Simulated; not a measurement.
# MgSbI2: the cost of one run

Computed with an electronic-structure code (DFT PBE, scalar-relativistic, plane waves, PAW, unless a step's input says otherwise).


### 1 The system as given

Symmetry: Fd-3m, No. 227, cubic system. The conventional cell has a = 9.740 Å, b = 9.740 Å, c = 9.740 Å, α = 90.00°, β = 90.00°, γ = 90.00°. Mg (site symmetry -43m) has 12 I at 4.04 Å and 4 Mg at 4.22 Å and 4 Sb at 4.22 Å in its first shell of neighbours. Around Sb (site symmetry -43m) lie 4 I at 2.11 Å. I (site symmetry -3m) is surrounded by 2 Sb at 2.11 Å.

As a file:

```
CELL_PARAMETERS angstrom
0.00000 4.87004 4.87004
4.87004 0.00000 4.87004
4.87004 4.87004 0.00000
ATOMIC_POSITIONS crystal
Mg 0.00000 0.00000 0.00000
Mg 0.25000 0.25000 0.25000
Sb 0.75000 0.75000 0.75000
Sb 0.50000 0.50000 0.50000
I 0.62500 0.62500 0.62500
I 0.12500 0.62500 0.62500
I 0.62500 0.62500 0.12500
I 0.62500 0.12500 0.62500
```

(A quick probe on a coarse mesh, which set the mesh and smearing, is not shown.)

### 3 A loose first relaxation

Input file input.yaml:

```yaml
crystal:
  lattice:
    - [0.0, 4.8700424561, 4.8700424561]
    - [4.8700424561, 0.0, 4.8700424561]
    - [4.8700424561, 4.8700424561, 0.0]
  atoms:
    - { symbol: Mg, position: [0.0, 0.0, 0.0] }
    - { symbol: Mg, position: [0.25, 0.25, 0.25] }
    - { symbol: Sb, position: [0.75, 0.75, 0.75] }
    - { symbol: Sb, position: [0.5, 0.5, 0.5] }
    - { symbol: I, position: [0.625, 0.625, 0.625] }
    - { symbol: I, position: [0.125, 0.625, 0.625] }
    - { symbol: I, position: [0.625, 0.625, 0.125] }
    - { symbol: I, position: [0.625, 0.125, 0.625] }
basis:
  ecutwfc: 420
kpoints:
  mp_grid: { grid: [4, 4, 4] }
hamiltonian:
  xc: pbe
scf:
  occupations: { method: gaussian, width: 0.1 }
  lower_state_search: "off"
output:
  forces: true
  stress: true
  eigenvalues: true
relax:
  adjacent_minimum: "off"
  f_tol: 0.04
  max_steps: 70
  cell: { stress_tol: 0.4 }
```

Command:

```sh
$ dft run input.yaml --threads 1 --pin off --max-ram 2560MiB --backend cpu --events-out ev --progress --plain --runs-dir out
```

Q: Estimate wall time and peak memory on 1 thread of Arm Neoverse V2, shared host.

About 3.3 min, with a peak of 0.96 GiB.
